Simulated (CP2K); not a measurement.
# PM3 run of SnNH5O (SMILES [NH2][SnH2][OH])

Aim: the energy change on altering one bond length of SnNH5O at PM3, from 2 runs. 

Program for the calculation: CP2K 2026.2.

4 further runs of the same task are left out: 1 that didn't finish, 3 set aside as unsound or not needed.

**1. Starting point**

The species is SnNH5O (8 atoms), meant as a singlet with charge 0. SMILES: `[NH2][SnH2][OH]`. The shape comes from GFN2-xTB, which is rough for such elements, and wasn't checked as a minimum. This is one conformer, not always the lowest.

Bond lengths: N1–Sn2 1.990 Å, Sn2–O3 1.950 Å, N1–H4 1.011 Å, N1–H5 1.012 Å, Sn2–H6 1.668 Å, Sn2–H7 1.693 Å, O3–H8 0.954 Å. Angles: N1–Sn2–O3 99.9°, N1–Sn2–H6 108.8°, N1–Sn2–H7 118.3°, O3–Sn2–H6 109.5°, O3–Sn2–H7 108.5°, Sn2–N1–H4 116.6°, Sn2–N1–H5 111.6°, Sn2–O3–H8 117.5°, H6–Sn2–H7 111.0°, H4–N1–H5 107.5°.

**2. A single-point energy at PM3**

The input, molecule.xyz:

```xyz
8

N     -1.223090     0.692460    -0.657760
Sn     0.472030     0.265760     0.294250
O      0.281160    -1.666390     0.470460
H     -1.172340     1.400830    -1.377870
H     -1.636190    -0.133820    -1.072110
H      0.431800     0.970630     1.805340
H      1.937230     0.593000    -0.487580
H      0.909400    -2.122470     1.025270
```

The input, run.inp:

```
&GLOBAL
  PROJECT_NAME run
  RUN_TYPE ENERGY
  PRINT_LEVEL MEDIUM
&END GLOBAL

&FORCE_EVAL
  METHOD QUICKSTEP
  &DFT
    &QS
      METHOD PM3
      EPS_DEFAULT 1.0E-10
      &SE
        &COULOMB
          CUTOFF [angstrom] 50
          RC_RANGE [angstrom] 0
        &END COULOMB
        &EXCHANGE
          CUTOFF [angstrom] 50
          RC_RANGE [angstrom] 0
        &END EXCHANGE
      &END SE
    &END QS
    &POISSON
      PERIODIC NONE
      POISSON_SOLVER ANALYTIC
    &END POISSON
    &SCF
      SCF_GUESS ATOMIC
      EPS_SCF 1.0E-07
      MAX_SCF 150
      &DIAGONALIZATION
        ALGORITHM STANDARD
      &END DIAGONALIZATION
      &MIXING
        METHOD DIRECT_P_MIXING
        ALPHA 0.4
      &END MIXING
    &END SCF
    &PRINT
      &MOMENTS
        PERIODIC F
        REFERENCE COM
        MAX_MOMENT 1
      &END MOMENTS
      &MO ON
        ENERGIES T
        OCCUPATION_NUMBERS T
        NDIGITS 6
        &EACH
          QS_SCF 0
        &END EACH
        ADD_LAST NUMERIC
      &END MO
      &HIRSHFELD OFF
      &END HIRSHFELD
    &END PRINT
  &END DFT
  &SUBSYS
    &CELL
      ABC 11.6 11.5 11.2
      PERIODIC NONE
    &END CELL
    &TOPOLOGY
      COORD_FILE_NAME molecule.xyz
      COORD_FILE_FORMAT XYZ
      &CENTER_COORDINATES
      &END CENTER_COORDINATES
    &END TOPOLOGY
  &END SUBSYS
&END FORCE_EVAL
```

On the command line:

```console
$ OMP_NUM_THREADS=1 cp2k.psmp -i run.inp > run.out 2>&1
```

The program printed:

```text
CP2K| version string:                                       CP2K version 2026.2
 CP2K| Input file name                                                   run.inp

 GLOBAL| Basis set file name                                           BASIS_SET
 GLOBAL| Potential file name                                           POTENTIAL
 GLOBAL| Coordinate file name                                       molecule.xyz
 GLOBAL| Method name                                                        CP2K
 GLOBAL| Project name                                                        run
 GLOBAL| Run type                                                         ENERGY
 GLOBAL| FFT library                                                       FFTW3
 GLOBAL| Diagonalization library                                       ScaLAPACK
 GLOBAL| Global print level                                               MEDIUM
 GLOBAL| Total number of message passing processes                             1
 GLOBAL| Number of threads for this process                                    1
 GLOBAL| CPU model name                          AMD EPYC 7R43 64-Core Processor

 CELL| Volume [angstrom^3]:                                          1494.080000
 CELL| Vector a [angstrom]:      11.600     0.000     0.000   |a| =    11.600000
 CELL| Vector b [angstrom]:       0.000    11.500     0.000   |b| =    11.500000
 CELL| Vector c [angstrom]:       0.000     0.000    11.200   |c| =    11.200000
 CELL| Angle (b,c), alpha [degree]:                                    90.000000
 CELL| Angle (a,c), beta  [degree]:                                    90.000000
 CELL| Angle (a,b), gamma [degree]:                                    90.000000
 CELL| Numerically orthorhombic:                                             YES
 CELL| Periodicity                                                          NONE

 GENERATE|  Preliminary Number of Bonds generated:                             0
 GENERATE|  Achieved consistency in connectivity generation.

                                   2008 - 2015

 SEMIEMPIRICAL|                             Coulomb Integral cutoff/taper values
 SEMIEMPIRICAL| Cutoff [a.u.]                                             94.486
 SEMIEMPIRICAL| Taper  [a.u.]                                             94.486
 SEMIEMPIRICAL| Range  [a.u.]                                              0.000

 SEMIEMPIRICAL|                            Exchange Integral cutoff/taper values
 SEMIEMPIRICAL| Cutoff [a.u.]                                             94.486
 SEMIEMPIRICAL| Taper  [a.u.]                                             94.486
 SEMIEMPIRICAL| Range  [a.u.]                                              0.000

 ATOMIC KIND INFORMATION

  1. Atomic kind: N                                     Number of atoms:       1

     Orbital Basis Set                                           Nitrogen_STO-6G

       Number of orbital shell sets:                                           2
       Number of orbital shells:                                               2
       Number of primitive Cartesian functions:                               12
       Number of Cartesian basis functions:                                    4
       Number of spherical basis functions:                                    4
       Norm type:                                                              2

     AE Potential information for                                       Nitrogen
       Gaussian exponent of the core charge distribution:               3.555556
       Electronic configuration (s p d ...):                       2   3   0   0

  2. Atomic kind: Sn                                    Number of atoms:       1

     Orbital Basis Set                                                Tin_STO-6G

       Number of orbital shell sets:                                           2
       Number of orbital shells:                                               2
       Number of primitive Cartesian functions:                               12
       Number of Cartesian basis functions:                                    4
       Number of spherical basis functions:                                    4
       Norm type:                                                              2

     AE Potential information for                                            Tin
       Gaussian exponent of the core charge distribution:               1.005986
       Electronic configuration (s p d ...):                       2   2   0   0

  3. Atomic kind: O                                     Number of atoms:       1

     Orbital Basis Set                                             Oxygen_STO-6G

       Number of orbital shell sets:                                           2
       Number of orbital shells:                                               2
       Number of primitive Cartesian functions:                               12
       Number of Cartesian basis functions:                                    4
       Number of spherical basis functions:                                    4
       Norm type:                                                              2

     AE Potential information for                                         Oxygen
       Gaussian exponent of the core charge distribution:               3.753049
       Electronic configuration (s p d ...):                       2   4   0   0

  4. Atomic kind: H                                     Number of atoms:       5

     Orbital Basis Set                                           Hydrogen_STO-6G

       Number of orbital shell sets:                                           1
       Number of orbital shells:                                               1
       Number of primitive Cartesian functions:                                6
       Number of Cartesian basis functions:                                    1
       Number of spherical basis functions:                                    1
       Norm type:                                                              2

     AE Potential information for                                       Hydrogen
       Gaussian exponent of the core charge distribution:              12.500000
       Electronic configuration (s p d ...):                       1   0   0   0

 MOLECULE KIND INFORMATION

 All atoms are their own molecule, skipping detailed information

 TOTAL NUMBERS AND MAXIMUM NUMBERS

  Total number of            - Atomic kinds:                                   4
                             - Atoms:                                          8
                             - Shell sets:                                    11
                             - Shells:                                        11
                             - Primitive Cartesian functions:                 66
                             - Cartesian basis functions:                     17
                             - Spherical basis functions:                     17

  Maximum angular momentum of the orbital basis functions:                     1

 MODULE QUICKSTEP: ATOMIC COORDINATES IN ANGSTROM

   Atom Kind Element         X             Y             Z       Z(eff)     Mass
      1    1 N     7      4.426390      6.803280      4.728505   5.0000  14.0067
      2    2 Sn   50      6.121510      6.376580      5.680515   4.0000 118.7100
      3    3 O     8      5.930640      4.444430      5.856725   6.0000  15.9994
      4    4 H     1      4.477140      7.511650      4.008395   1.0000   1.0079
      5    4 H     1      4.013290      5.977000      4.314155   1.0000   1.0079
      6    4 H     1      6.081280      7.081450      7.191605   1.0000   1.0079
      7    4 H     1      7.586710      6.703820      4.898685   1.0000   1.0079
      8    4 H     1      6.558880      3.988350      6.411535   1.0000   1.0079

 SCF PARAMETERS         Density guess:                                    ATOMIC
                        --------------------------------------------------------
                        max_scf:                                             150
                        max_scf_history:                                       0
                        max_diis:                                              4
                        --------------------------------------------------------
                        eps_scf:                                        1.00E-07
                        eps_scf_history:                                0.00E+00
                        eps_diis:                                       1.00E-01
                        eps_eigval:                                     1.00E-05
                        --------------------------------------------------------
                        level_shift [a.u.]:                             0.000000
                        --------------------------------------------------------
                        Mixing method:                           DIRECT_P_MIXING
                        --------------------------------------------------------
                        No outer SCF

 PW_GRID| Information for grid number                                          1
 PW_GRID| Cutoff [a.u.]                                                      1.0
 PW_GRID| spherical cutoff:                                                   NO
 PW_GRID|   Bounds   1             -4       4                Points:           9
 PW_GRID|   Bounds   2             -4       4                Points:           9
 PW_GRID|   Bounds   3             -4       4                Points:           9
 PW_GRID| Volume element (a.u.^3)   13.83         Volume (a.u.^3)     10082.5517
 PW_GRID| Grid span                                                    FULLSPACE

 POISSON| Solver                                                        ANALYTIC
 POISSON| Periodicity                                                       NONE

 Extrapolation method: initial_guess

 Number of electrons:                                                         20
 Number of occupied orbitals:                                                 10
 Number of molecular orbitals:                                                10

 Number of orbital functions:                                                 17
 Number of independent orbital functions:                                     17

 SCF WAVEFUNCTION OPTIMIZATION

  Step     Update method      Time    Convergence         Total energy    Change
  ------------------------------------------------------------------------------
     1 P_Mix/Diag. 0.40E+00    0.0     0.75969925       -18.4263971029 -1.84E+01
     2 P_Mix/Diag. 0.40E+00    0.0     0.43611191       -19.7616826773 -1.34E+00
     3 P_Mix/Diag. 0.40E+00    0.0     0.26281845       -20.7568481674 -9.95E-01
     4 P_Mix/Diag. 0.40E+00    0.0     0.16014916       -21.4289318248 -6.72E-01
     5 P_Mix/Diag. 0.40E+00    0.0     0.10350723       -21.8610900306 -4.32E-01
     6 P_Mix/Diag. 0.40E+00    0.0     0.06681845       -22.1317244337 -2.71E-01
     7 DIIS/Diag.  0.56E-02    0.0     0.08745622       -22.2986994202 -1.67E-01
     8 DIIS/Diag.  0.10E-02    0.0     0.00998921       -22.5589997179 -2.60E-01
     9 DIIS/Diag.  0.18E-02    0.0     0.04529671       -22.5589502633  4.95E-05
    10 DIIS/Diag.  0.83E-02    0.0     0.05190037       -22.5574853415  1.46E-03
    11 DIIS/Diag.  0.13E-02    0.0     0.00564800       -22.5589957670 -1.51E-03
    12 DIIS/Diag.  0.17E-03    0.0     0.00099194       -22.5590248641 -2.91E-05
    13 DIIS/Diag.  0.74E-04    0.0     0.00051402       -22.5590252232 -3.59E-07
    14 DIIS/Diag.  0.26E-04    0.0     0.00024671       -22.5590253075 -8.43E-08
    15 DIIS/Diag.  0.13E-04    0.0     0.00007533       -22.5590253234 -1.59E-08
    16 DIIS/Diag.  0.41E-05    0.0     0.00002616       -22.5590253275 -4.14E-09
    17 DIIS/Diag.  0.16E-05    0.0     0.00000896       -22.5590253279 -3.61E-10
    18 DIIS/Diag.  0.57E-06    0.0     0.00000446       -22.5590253279 -4.55E-11
    19 DIIS/Diag.  0.63E-07    0.0     0.00000013       -22.5590253279 -6.11E-12
    20 DIIS/Diag.  0.45E-07    0.0     0.00000011       -22.5590253279 -2.13E-14
    21 DIIS/Diag.  0.39E-07    0.0     0.00000006       -22.5590253279 -3.20E-14

  *** SCF run converged in    21 steps ***

  Core-core repulsion energy [eV]:                            923.99855840785710
  Core Hamiltonian energy [eV]:                              -975.54313261439586
  Two-electron integral energy [eV]:                        -1124.63544684341855
  Electronic energy [eV]:                                   -1537.86085603610513

  Total energy [eV]:                                         -613.86229762824803

  Atomic reference energy [eV]:                               613.12090184896647
  Heat of formation [kcal/mol]:                               -17.09699418508244

 MO| EIGENVALUES AND OCCUPATION NUMBERS
 MO|
 MO|  Index      Eigenvalue [a.u.]        Eigenvalue [eV]             Occupation
 MO|      1              -1.301634             -35.419271               2.000000
 MO|      2              -1.031976             -28.081492               2.000000
 MO|      3              -0.631674             -17.188737               2.000000
 MO|      4              -0.597657             -16.263072               2.000000
 MO|      5              -0.561065             -15.267359               2.000000
 MO|      6              -0.510144             -13.881715               2.000000
 MO|      7              -0.475997             -12.952537               2.000000
 MO|      8              -0.439770             -11.966760               2.000000
 MO|      9              -0.417027             -11.347877               2.000000
 MO|     10              -0.360948              -9.821888               2.000000
 MO| Sum:                                                              20.000000
 MO| E(Fermi):           -0.360948 a.u.         -9.821888 eV

 POPULATION ANALYSIS

  # Atom   Element   Kind        Atomic population                    Net charge
       1      N         1                 5.280345                     -0.280345
       2      Sn        2                 3.041940                      0.958060
       3      O         3                 6.596887                     -0.596887
       4      H         4                 0.947261                      0.052739
       5      H         4                 0.933429                      0.066571
       6      H         4                 1.195873                     -0.195873
       7      H         4                 1.215676                     -0.215676
       8      H         4                 0.788588                      0.211412
 # Total charge                          20.000000                      0.000000

 SE_DIPOLE| Dipole type                                             non-periodic
 SE_DIPOLE| Moment [a.u.]          -0.58489064      -0.36087992       0.22680538
 SE_DIPOLE| Moment [Debye]         -1.48664358      -0.91726518       0.57648171
 SE_DIPOLE| Derivative [a.u.]       0.00000000       0.00000000       0.00000000

 ENERGY| Total FORCE_EVAL ( QS ) energy [hartree]            -22.559025327936212

 MEMORY| Estimated peak process memory [MiB]                                 187

 -------------------------------------------------------------------------------
 ----                             MULTIGRID INFO                            ----
 -------------------------------------------------------------------------------
 total grid count     :          1806              cutoff [a.u.]            1.00

 -------------------------------------------------------------------------------
 -                                                                             -
 -                                T I M I N G                                  -
 -                                                                             -
 -------------------------------------------------------------------------------
 SUBROUTINE                       CALLS  ASD         SELF TIME        TOTAL TIME
                                MAXIMUM       AVERAGE  MAXIMUM  AVERAGE  MAXIMUM
 CP2K                                 1  1.0    0.004    0.004    0.046    0.046
 qs_energies                          1  2.0    0.000    0.000    0.033    0.033
 scf_env_do_scf                       1  3.0    0.000    0.000    0.031    0.031
 scf_env_do_scf_inner_loop           21  4.0    0.001    0.001    0.031    0.031
 qs_scf_new_mos                      21  5.0    0.000    0.000    0.023    0.023
 calculate_dm_sparse                 21  6.0    0.000    0.000    0.012    0.012
 cp_dbcsr_plus_fm_fm_t               21  7.0    0.000    0.000    0.011    0.011
 dbcsr_multiply_generic              21  8.0    0.001    0.001    0.009    0.009
 qs_ks_update_qs_env                 21  5.0    0.000    0.000    0.007    0.007
 rebuild_ks_matrix                   21  6.0    0.000    0.000    0.006    0.006
 build_se_fock_matrix                21  7.0    0.000    0.000    0.006    0.006
 qs_init_subsys                       1  2.0    0.001    0.001    0.005    0.005
 build_fock_matrix_coulomb           21  8.0    0.001    0.001    0.005    0.005
 make_m2s                            42  9.0    0.000    0.000    0.004    0.004
 eigensolver_simple                  21  6.0    0.001    0.001    0.004    0.004
 -------------------------------------------------------------------------------

 -------------------------------------------------------------------------------
```

It took 1.1 s on 1 thread of AMD EPYC 7R43 (Zen 3), shared host; peak memory 0.18 GiB.

(Part 1 of 2 ends here.)
